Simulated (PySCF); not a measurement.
# C₅H₆F₂: core binding energies at several levels of theory

How much do the core binding energies of C₅H₆F₂ (`FC[C@@]12C[C@@H]1[C@@H]2F`) depend on the level of theory, and what does each level cost?

The runs use PySCF 2.14.0, with density-fitted response routines of our own; the level of theory stands in each step. All values are computed, except where a source is named. Atoms count from 0, in the outputs and in this text.

### 1 The molecule as given

13 atoms, charge 0, multiplicity 1; geometry from: GFN2-xTB. The atoms were then displaced at random by about 0.01 Å, so the start is not that level's minimum.

Bonds of the start (Å): F0–C1 1.36, C1–C2 1.48, C2–C3 1.52, C3–C4 1.53, C4–C5 1.48, C5–F6 1.38, C4–C2 1.49, C5–C2 1.48, C1–H7 1.10, C1–H8 1.09, C3–H9 1.08, C3–H10 1.06, C4–H11 1.06, C5–H12 1.10.

### 2 Relaxing the molecule at PBE0-D3(BJ)/def2-SVP

Job settings and geometry (Å):

```
{"job": {"xc": "PBE0", "basis": "def2-SVP", "d3": "d3bj", "grid": 1, "shake": 0.01, "kind": "geom"}, "charge": 0, "multiplicity": 1}
F     -0.482940    -1.320640    -1.954290
C      0.594660    -0.743530    -1.347340
C      0.210860    -0.123470    -0.054740
C      0.462220     1.273080     0.481310
C     -0.945850     0.668740     0.438650
C     -0.590800    -0.611180     1.092050
F     -0.042730    -0.616970     2.357170
H      1.340070    -1.546280    -1.222970
H      0.997150     0.020070    -2.013730
H      0.921320     1.393670     1.448930
H      0.643320     2.046330    -0.225050
H     -1.849910     1.019290     0.019890
H     -1.251550    -1.475990     0.969780
```

Command:

```
$ OMP_NUM_THREADS=1 python probes_run.py task.json out
```

One launch serves the whole session: the jobs run in the order shown.

Output:

```text
step   0  E = -393.03610021  max force = 0.037975
step   1  E = -393.03972330  max force = 0.007485
step   2  E = -393.04078437  max force = 0.006870
step   3  E = -393.04113787  max force = 0.004277
step   4  E = -393.04129074  max force = 0.001452
step   5  E = -393.04136578  max force = 0.001195
step   6  E = -393.04139842  max force = 0.001384
step   7  E = -393.04141343  max force = 0.000925
step   8  E = -393.04142075  max force = 0.000433
optimisation converged
```

Wall time 55 s (1 thread of Arm Neoverse V1, shared host); peak memory 0.56 GiB.

The steps of the relaxation:

```csv
step,energy from step 0 (eV),largest force component (eV/Å)
0,0.0000,1.9528
1,-0.0986,0.3849
2,-0.1275,0.3533
3,-0.1371,0.2199
4,-0.1412,0.0747
5,-0.1433,0.0614
6,-0.1442,0.0712
7,-0.1446,0.0476
8,-0.1448,0.0223
```

Distances of close pairs at the start and the end, largest changes first:

```csv
bond,before (Å),after (Å),change (Å)
C3–C4,1.533,1.492,-0.041
C4–H11,1.056,1.090,+0.034
C3–H10,1.063,1.097,+0.034
C2–C3,1.517,1.495,-0.022
C3–H9,1.078,1.096,+0.018
C2–C4,1.486,1.500,+0.014
C1–H8,1.090,1.104,+0.014
C5–F6,1.379,1.366,-0.013
```

The end geometry stands in the next job.

```csv
at the end point,value
point group (found at 0.08 Å tolerance),C1
"rotational constants (GHz, main isotopes)","4.686, 1.989, 1.670"
dipole moment (D),2.05
```

### 3 Core holes by ΔSCF: SCAN, X2C

Job settings and geometry (Å):

```
{"job": {"kind": "xps"}, "charge": 0, "multiplicity": 1}
F      0.194219    -1.176322    -2.018268
C      0.973389    -0.357493    -1.234837
C      0.287594    -0.075902     0.051906
C      0.066895     1.219858     0.763806
C     -1.105799     0.406502     0.328170
C     -0.654305    -0.908102     0.818057
F     -0.476047    -1.128912     2.153767
H      1.942872    -0.858775    -1.073102
H      1.157460     0.586250    -1.777492
H      0.311925     1.290473     1.829302
H      0.271414     2.129947     0.187319
H     -1.907424     0.658669    -0.365913
H     -1.050507    -1.801816     0.323809
```

Method: delta-SCF UKS SCAN, pcX-2 on the ionised atom, pcseg-1 elsewhere, spin-free X2C.

Output:

```text
ground state, core basis on atom 0 (F), 159 functions
  cycle   1  E = -393.75105319  |g| = 6.76e-01
  cycle   2  E = -393.63747715  |g| = 1.12e+00
  cycle   3  E = -393.82329471  |g| = 1.10e-01
  cycle   4  E = -393.82537052  |g| = 5.08e-02
  cycle   5  E = -393.82596540  |g| = 9.58e-03
  cycle   6  E = -393.82598029  |g| = 5.08e-03
  cycle   7  E = -393.82598625  |g| = 1.29e-03
  cycle   8  E = -393.82598666  |g| = 5.84e-04
  cycle   9  E = -393.82598612  |g| = 8.74e-05
  E(ground) = -393.83110317 Eh
hole in F 1s of atom 0
  cycle   1  E = -367.47430523  |g| = 2.58e+00
  cycle   2  E = -366.72445164  |g| = 2.42e+00
  cycle   3  E = -368.07048249  |g| = 7.60e-01
  cycle   4  E = -368.28568013  |g| = 4.03e-01
  cycle   5  E = -368.35964570  |g| = 1.11e-01
  cycle   6  E = -368.36448202  |g| = 5.69e-02
  cycle   7  E = -368.36603058  |g| = 6.94e-03
  cycle   8  E = -368.36604843  |g| = 3.38e-03
  cycle   9  E = -368.36605303  |g| = 8.60e-04
  cycle  10  E = -368.36605380  |g| = 3.40e-04
  E(ion) = -368.37804234 Eh   <S^2> = 0.7571   hole on atom = 1.000   binding energy = 692.613 eV
ground state, core basis on atom 1 (C), 159 functions
  cycle   1  E = -393.78328765  |g| = 8.47e-02
  cycle   2  E = -393.78199883  |g| = 1.10e-01
  cycle   3  E = -393.78381920  |g| = 2.24e-02
  cycle   4  E = -393.78389377  |g| = 7.19e-03
  cycle   5  E = -393.78390437  |g| = 1.24e-03
  cycle   6  E = -393.78390645  |g| = 2.35e-04
  E(ground) = -393.78713338 Eh
hole in C 1s of atom 1
  cycle   1  E = -382.44521534  |g| = 1.50e+00
  cycle   2  E = -379.20591217  |g| = 2.79e+00
  cycle   3  E = -382.62180072  |g| = 9.63e-01
  cycle   4  E = -382.93998256  |g| = 4.01e-01
  cycle   5  E = -382.98748872  |g| = 1.56e-01
  cycle   6  E = -382.99460032  |g| = 5.97e-02
  cycle   7  E = -382.99589125  |g| = 1.64e-02
  cycle   8  E = -382.99599709  |g| = 8.09e-03
  cycle   9  E = -382.99603353  |g| = 2.13e-03
  cycle  10  E = -382.99603703  |g| = 1.56e-03
  cycle  11  E = -382.99603926  |g| = 8.18e-04
  cycle  12  E = -382.99603834  |g| = 2.83e-04
  E(ion) = -383.00037843 Eh   <S^2> = 0.7719   hole on atom = 1.000   binding energy = 293.523 eV
ground state, core basis on atom 2 (C), 159 functions
  cycle   1  E = -393.78392918  |g| = 6.02e-02
  cycle   2  E = -393.78391235  |g| = 2.43e-02
  cycle   3  E = -393.78393276  |g| = 2.30e-02
  cycle   4  E = -393.78404241  |g| = 5.50e-03
  cycle   5  E = -393.78404878  |g| = 6.22e-04
  cycle   6  E = -393.78405045  |g| = 2.20e-04
  E(ground) = -393.78823782 Eh
hole in C 1s of atom 2
  cycle   1  E = -382.50154511  |g| = 1.53e+00
  cycle   2  E = -381.25341466  |g| = 2.24e+00
  cycle   3  E = -382.98284381  |g| = 4.96e-01
  cycle   4  E = -383.04475572  |g| = 3.14e-01
  cycle   5  E = -383.07601792  |g| = 7.88e-02
  cycle   6  E = -383.07806533  |g| = 2.23e-02
  cycle   7  E = -383.07828273  |g| = 1.01e-02
  cycle   8  E = -383.07834503  |g| = 3.76e-03
  cycle   9  E = -383.07835343  |g| = 2.49e-03
  cycle  10  E = -383.07835878  |g| = 1.19e-03
  cycle  11  E = -383.07835981  |g| = 4.97e-04
  E(ion) = -383.08174031 Eh   <S^2> = 0.7758   hole on atom = 1.000   binding energy = 291.339 eV
ground state, core basis on atom 3 (C), 159 functions
  cycle   1  E = -393.78173926  |g| = 5.72e-02
  cycle   2  E = -393.78171410  |g| = 1.82e-02
  cycle   3  E = -393.78169785  |g| = 2.02e-02
  cycle   4  E = -393.78179252  |g| = 2.81e-03
  cycle   5  E = -393.78179487  |g| = 4.78e-04
  E(ground) = -393.78558198 Eh
hole in C 1s of atom 3
  cycle   1  E = -382.50409803  |g| = 1.51e+00
  cycle   2  E = -381.68200982  |g| = 1.93e+00
  cycle   3  E = -383.00758236  |g| = 3.91e-01
  cycle   4  E = -383.05371947  |g| = 2.12e-01
  cycle   5  E = -383.06828918  |g| = 7.04e-02
  cycle   6  E = -383.06977331  |g| = 2.32e-02
  cycle   7  E = -383.07000818  |g| = 7.07e-03
  cycle   8  E = -383.07003102  |g| = 4.28e-03
  cycle   9  E = -383.07004105  |g| = 1.33e-03
  cycle  10  E = -383.07004196  |g| = 7.41e-04
  cycle  11  E = -383.07004303  |g| = 2.53e-04
  E(ion) = -383.07321711 Eh   <S^2> = 0.7698   hole on atom = 1.000   binding energy = 291.498 eV
ground state, core basis on atom 4 (C), 159 functions
  cycle   1  E = -393.78315000  |g| = 5.88e-02
  cycle   2  E = -393.78308478  |g| = 2.51e-02
  cycle   3  E = -393.78307893  |g| = 2.55e-02
  cycle   4  E = -393.78323620  |g| = 3.90e-03
  cycle   5  E = -393.78323893  |g| = 7.20e-04
  cycle   6  E = -393.78323714  |g| = 1.14e-04
  E(ground) = -393.78725973 Eh
hole in C 1s of atom 4
  cycle   1  E = -382.50537101  |g| = 1.52e+00
  cycle   2  E = -381.40285949  |g| = 2.12e+00
  cycle   3  E = -382.99650183  |g| = 4.62e-01
  cycle   4  E = -383.05357573  |g| = 2.91e-01
  cycle   5  E = -383.07958961  |g| = 8.30e-02
  cycle   6  E = -383.08184340  |g| = 2.23e-02
  cycle   7  E = -383.08205414  |g| = 9.51e-03
  cycle   8  E = -383.08210305  |g| = 4.26e-03
  cycle   9  E = -383.08211370  |g| = 2.00e-03
  cycle  10  E = -383.08211756  |g| = 1.35e-03
  cycle  11  E = -383.08211892  |g| = 4.78e-04
  E(ion) = -383.08575403 Eh   <S^2> = 0.7741   hole on atom = 1.000   binding energy = 291.203 eV
ground state, core basis on atom 5 (C), 159 functions
  cycle   1  E = -393.78665447  |g| = 5.83e-02
  cycle   2  E = -393.78658549  |g| = 2.49e-02
  cycle   3  E = -393.78652615  |g| = 3.00e-02
  cycle   4  E = -393.78672334  |g| = 2.73e-03
  cycle   5  E = -393.78672525  |g| = 7.65e-04
  cycle   6  E = -393.78672351  |g| = 1.18e-04
  E(ground) = -393.78939144 Eh
hole in C 1s of atom 5
  cycle   1  E = -382.44868169  |g| = 1.51e+00
  cycle   2  E = -380.27944038  |g| = 2.54e+00
  cycle   3  E = -382.82918652  |g| = 6.59e-01
  cycle   4  E = -382.94072581  |g| = 4.51e-01
  cycle   5  E = -383.00417346  |g| = 1.18e-01
  cycle   6  E = -383.00837787  |g| = 4.40e-02
  cycle   7  E = -383.00904269  |g| = 1.43e-02
  cycle   8  E = -383.00911329  |g| = 6.17e-03
  cycle   9  E = -383.00913230  |g| = 1.81e-03
  cycle  10  E = -383.00913478  |g| = 1.52e-03
  cycle  11  E = -383.00913587  |g| = 5.74e-04
  cycle  12  E = -383.00913594  |g| = 2.33e-04
  E(ion) = -383.01217735 Eh   <S^2> = 0.7715   hole on atom = 1.000   binding energy = 293.263 eV
ground state, core basis on atom 6 (F), 159 functions
  cycle   1  E = -393.82613803  |g| = 1.17e-01
  cycle   2  E = -393.82576376  |g| = 6.09e-02
  cycle   3  E = -393.82568617  |g| = 6.59e-02
  cycle   4  E = -393.82632337  |g| = 3.63e-03
  cycle   5  E = -393.82632631  |g| = 5.28e-04
  cycle   6  E = -393.82632531  |g| = 1.75e-04
  E(ground) = -393.83161688 Eh
hole in F 1s of atom 6
  cycle   1  E = -367.48678479  |g| = 2.58e+00
  cycle   2  E = -366.98848542  |g| = 2.35e+00
  cycle   3  E = -368.15753797  |g| = 6.82e-01
  cycle   4  E = -368.29350361  |g| = 4.29e-01
  cycle   5  E = -368.38199538  |g| = 5.34e-02
  cycle   6  E = -368.38256636  |g| = 4.15e-02
  cycle   7  E = -368.38314847  |g| = 5.53e-03
  cycle   8  E = -368.38315444  |g| = 3.23e-03
  cycle   9  E = -368.38315871  |g| = 8.24e-04
  cycle  10  E = -368.38315866  |g| = 3.40e-04
  E(ion) = -368.39428538 Eh   <S^2> = 0.7578   hole on atom = 1.000   binding energy = 692.185 eV
```

It took 54 s on 1 thread of Arm Neoverse V1, shared host; peak memory 0.6 GiB.

Binding energies by hole, beside the orbital energy of the ground state; the difference holds orbital relaxation and, for a density functional, its self-interaction error:

```csv
hole,stands for,environment,ΔSCF (eV),−ε (eV),⟨S²⟩
F1s on F0,F0,fluorine on an sp3 carbon,692.61,666.7,0.757
C1s on C1,C1,sp3 CH2 bonded to F,293.52,276.2,0.772
C1s on C2,C2,three-membered-ring carbon,291.34,274.7,0.776
C1s on C3,C3,three-membered-ring carbon,291.50,274.5,0.770
C1s on C4,C4,three-membered-ring carbon,291.20,274.5,0.774
C1s on C5,C5,three-membered-ring carbon bearing a halogen,293.26,276.2,0.772
F1s on F6,F6,fluorine on an sp3 carbon,692.19,666.3,0.758
```

### 4 X-ray photoelectron lines: B3LYP, X2C

The job, as its differences from that of step 3:

```diff
@@ -1,2 +1,2 @@
-{"job": {"kind": "xps"}, "charge": 0, "multiplicity": 1}
+{"job": {"kind": "xps", "xc": "B3LYP"}, "charge": 0, "multiplicity": 1}
 F      0.194219    -1.176322    -2.018268
```

Level: delta-SCF UKS B3LYP, pcX-2 on the ionised atom, pcseg-1 elsewhere, spin-free X2C.

Output:

```text
ground state, core basis on atom 0 (F), 159 functions
  cycle   1  E = -393.90588813  |g| = 6.43e-01
  cycle   2  E = -393.82685692  |g| = 9.93e-01
  cycle   3  E = -393.97315796  |g| = 7.33e-02
  cycle   4  E = -393.97396053  |g| = 3.93e-02
  cycle   5  E = -393.97431517  |g| = 6.31e-03
  cycle   6  E = -393.97432168  |g| = 2.87e-03
  cycle   7  E = -393.97432522  |g| = 4.61e-04
  E(ground) = -393.97410105 Eh
hole in F 1s of atom 0
  cycle   1  E = -367.63394682  |g| = 2.60e+00
  cycle   2  E = -367.31328340  |g| = 2.28e+00
  cycle   3  E = -368.40610673  |g| = 5.29e-01
  cycle   4  E = -368.47631841  |g| = 3.34e-01
  cycle   5  E = -368.53083171  |g| = 5.26e-02
  cycle   6  E = -368.53176000  |g| = 3.08e-02
  cycle   7  E = -368.53218830  |g| = 3.32e-03
  cycle   8  E = -368.53219339  |g| = 1.43e-03
  cycle   9  E = -368.53219450  |g| = 3.24e-04
  E(ion) = -368.53217008 Eh   <S^2> = 0.7551   hole on atom = 1.000   binding energy = 692.310 eV
ground state, core basis on atom 1 (C), 159 functions
  cycle   1  E = -393.92539630  |g| = 6.68e-02
  cycle   2  E = -393.92469882  |g| = 8.44e-02
  cycle   3  E = -393.92584182  |g| = 1.21e-02
  cycle   4  E = -393.92586145  |g| = 4.53e-03
  cycle   5  E = -393.92586787  |g| = 4.81e-04
  E(ground) = -393.92622201 Eh
hole in C 1s of atom 1
  cycle   1  E = -382.59113143  |g| = 1.51e+00
  cycle   2  E = -380.56129851  |g| = 2.48e+00
  cycle   3  E = -382.95406613  |g| = 6.47e-01
  cycle   4  E = -383.09547113  |g| = 3.41e-01
  cycle   5  E = -383.13295125  |g| = 8.60e-02
  cycle   6  E = -383.13519872  |g| = 3.01e-02
  cycle   7  E = -383.13555491  |g| = 5.61e-03
  cycle   8  E = -383.13556765  |g| = 3.55e-03
  cycle   9  E = -383.13557479  |g| = 9.19e-04
  cycle  10  E = -383.13557559  |g| = 3.79e-04
  E(ion) = -383.13596396 Eh   <S^2> = 0.7609   hole on atom = 1.000   binding energy = 293.618 eV
ground state, core basis on atom 2 (C), 159 functions
  cycle   1  E = -393.92572408  |g| = 4.59e-02
  cycle   2  E = -393.92565357  |g| = 2.95e-02
  cycle   3  E = -393.92576867  |g| = 1.75e-02
  cycle   4  E = -393.92582730  |g| = 2.70e-03
  cycle   5  E = -393.92582918  |g| = 3.90e-04
  E(ground) = -393.92584004 Eh
hole in C 1s of atom 2
  cycle   1  E = -382.64754970  |g| = 1.54e+00
  cycle   2  E = -381.66582313  |g| = 2.10e+00
  cycle   3  E = -383.15697725  |g| = 3.89e-01
  cycle   4  E = -383.19945079  |g| = 2.22e-01
  cycle   5  E = -383.21569952  |g| = 4.77e-02
  cycle   6  E = -383.21649873  |g| = 1.13e-02
  cycle   7  E = -383.21655820  |g| = 2.97e-03
  cycle   8  E = -383.21656375  |g| = 1.32e-03
  cycle   9  E = -383.21656445  |g| = 6.52e-04
  cycle  10  E = -383.21656495  |g| = 2.74e-04
  E(ion) = -383.21656159 Eh   <S^2> = 0.7618   hole on atom = 1.000   binding energy = 291.414 eV
ground state, core basis on atom 3 (C), 159 functions
  cycle   1  E = -393.92414771  |g| = 4.55e-02
  cycle   2  E = -393.92404367  |g| = 3.01e-02
  cycle   3  E = -393.92417416  |g| = 1.84e-02
  cycle   4  E = -393.92424998  |g| = 2.96e-03
  cycle   5  E = -393.92425076  |g| = 2.47e-04
  E(ground) = -393.92441792 Eh
hole in C 1s of atom 3
  cycle   1  E = -382.65052049  |g| = 1.52e+00
  cycle   2  E = -382.03768975  |g| = 1.82e+00
  cycle   3  E = -383.17174636  |g| = 2.99e-01
  cycle   4  E = -383.20302488  |g| = 1.18e-01
  cycle   5  E = -383.20813119  |g| = 3.50e-02
  cycle   6  E = -383.20852111  |g| = 1.15e-02
  cycle   7  E = -383.20857686  |g| = 2.27e-03
  cycle   8  E = -383.20857952  |g| = 1.46e-03
  cycle   9  E = -383.20858093  |g| = 6.11e-04
  cycle  10  E = -383.20858182  |g| = 1.82e-04
  E(ion) = -383.20878816 Eh   <S^2> = 0.7605   hole on atom = 1.000   binding energy = 291.587 eV
ground state, core basis on atom 4 (C), 159 functions
  cycle   1  E = -393.92516469  |g| = 4.33e-02
  cycle   2  E = -393.92511932  |g| = 2.10e-02
  cycle   3  E = -393.92514032  |g| = 1.85e-02
  cycle   4  E = -393.92522186  |g| = 2.23e-03
  cycle   5  E = -393.92522092  |g| = 2.97e-04
  E(ground) = -393.92526494 Eh
hole in C 1s of atom 4
  cycle   1  E = -382.65123390  |g| = 1.53e+00
  cycle   2  E = -381.78579052  |g| = 2.01e+00
  cycle   3  E = -383.16786351  |g| = 3.61e-01
  cycle   4  E = -383.20655811  |g| = 1.97e-01
  cycle   5  E = -383.21929686  |g| = 4.77e-02
  cycle   6  E = -383.22006988  |g| = 1.15e-02
  cycle   7  E = -383.22013021  |g| = 3.01e-03
  cycle   8  E = -383.22013571  |g| = 1.51e-03
  cycle   9  E = -383.22013722  |g| = 6.32e-04
  cycle  10  E = -383.22013735  |g| = 3.01e-04
  E(ion) = -383.22018579 Eh   <S^2> = 0.7618   hole on atom = 1.000   binding energy = 291.300 eV
ground state, core basis on atom 5 (C), 159 functions
  cycle   1  E = -393.92793977  |g| = 4.71e-02
  cycle   2  E = -393.92784167  |g| = 3.34e-02
  cycle   3  E = -393.92800356  |g| = 1.72e-02
  cycle   4  E = -393.92805955  |g| = 2.59e-03
  cycle   5  E = -393.92806046  |g| = 2.98e-04
  E(ground) = -393.92812663 Eh
hole in C 1s of atom 5
  cycle   1  E = -382.59363709  |g| = 1.52e+00
  cycle   2  E = -381.63315559  |g| = 2.08e+00
  cycle   3  E = -383.09708252  |g| = 3.44e-01
  cycle   4  E = -383.13754130  |g| = 1.43e-01
  cycle   5  E = -383.14653434  |g| = 5.44e-02
  cycle   6  E = -383.14760724  |g| = 1.76e-02
  cycle   7  E = -383.14771669  |g| = 2.86e-03
  cycle   8  E = -383.14772187  |g| = 1.54e-03
  cycle   9  E = -383.14772325  |g| = 6.82e-04
  cycle  10  E = -383.14772319  |g| = 2.83e-04
  E(ion) = -383.14775660 Eh   <S^2> = 0.7613   hole on atom = 1.000   binding energy = 293.349 eV
ground state, core basis on atom 6 (F), 159 functions
  cycle   1  E = -393.97426933  |g| = 8.43e-02
  cycle   2  E = -393.97397783  |g| = 5.78e-02
  cycle   3  E = -393.97424201  |g| = 3.92e-02
  cycle   4  E = -393.97446045  |g| = 1.09e-03
  cycle   5  E = -393.97446115  |g| = 5.35e-04
  cycle   6  E = -393.97446067  |g| = 7.10e-05
  E(ground) = -393.97447192 Eh
hole in F 1s of atom 6
  cycle   1  E = -367.64476824  |g| = 2.60e+00
  cycle   2  E = -367.37618605  |g| = 2.27e+00
  cycle   3  E = -368.42141400  |g| = 5.42e-01
  cycle   4  E = -368.48718440  |g| = 3.61e-01
  cycle   5  E = -368.54839645  |g| = 3.13e-02
  cycle   6  E = -368.54861846  |g| = 2.25e-02
  cycle   7  E = -368.54878840  |g| = 2.19e-03
  cycle   8  E = -368.54879022  |g| = 1.10e-03
  cycle   9  E = -368.54879019  |g| = 3.18e-04
  E(ion) = -368.54853992 Eh   <S^2> = 0.7553   hole on atom = 1.000   binding energy = 691.875 eV
```

It took 58 s on 1 thread of Arm Neoverse V1, shared host; peak memory 0.64 GiB.

Binding energies by hole, beside the orbital energy of the ground state; the difference holds orbital relaxation and, for a density functional, its self-interaction error:

```csv
hole,stands for,environment,ΔSCF (eV),−ε (eV),⟨S²⟩
F1s on F0,F0,fluorine on an sp3 carbon,692.31,672.1,0.755
C1s on C1,C1,sp3 CH2 bonded to F,293.62,279.5,0.761
C1s on C2,C2,three-membered-ring carbon,291.41,278.0,0.762
C1s on C3,C3,three-membered-ring carbon,291.59,277.9,0.761
C1s on C4,C4,three-membered-ring carbon,291.30,277.9,0.762
C1s on C5,C5,three-membered-ring carbon bearing a halogen,293.35,279.5,0.761
F1s on F6,F6,fluorine on an sp3 carbon,691.87,671.8,0.755
```

[end of part 1 of 4]
